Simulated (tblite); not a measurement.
# CH10BNOSi2: the cost of one run

Computed with tblite 0.8.0 and PySCF 2.14.0 and routines of our own; the level stands in each step. Atoms count from 0.

## 1. The system as given

16 atoms, charge 0, multiplicity 1; geometry from: start built from the parent or by distance geometry.

## 2. Optimising the geometry with GFN2-xTB

Job settings and geometry (Å):

```
{"job": {"kind": "relax", "xc": "GFN2-xTB", "basis": "xTB"}, "charge": 0, "multiplicity": 1}
C      2.741100    -0.246400    -0.106400
O      1.750100    -0.033100     0.881700
B      0.500200    -0.621100     0.448900
N     -0.497400     0.263400    -0.375200
Si    -1.886400    -0.762900    -0.873700
Si    -1.150800     1.511100     0.733700
H      2.899800    -1.318300    -0.306700
H      3.698500     0.196900     0.252600
H      2.460800     0.284200    -1.043800
H      0.247400    -1.755700     0.684600
H     -2.848200     0.067800    -1.636900
H     -1.409600    -1.840900    -1.765500
H     -2.565600    -1.350800     0.299000
H     -1.787300     0.888900     1.895800
H     -0.046900     2.388400     1.207200
H     -2.120800     2.346400     0.040900
```

The run is started by

```sh
$ OMP_NUM_THREADS=1 python redox_run.py task.json out
```

One launch serves the whole session: the jobs run in the order shown.

**Question.** How long does this first job take on 1 thread of AMD EPYC 9R45, shared host?

About 2 s.
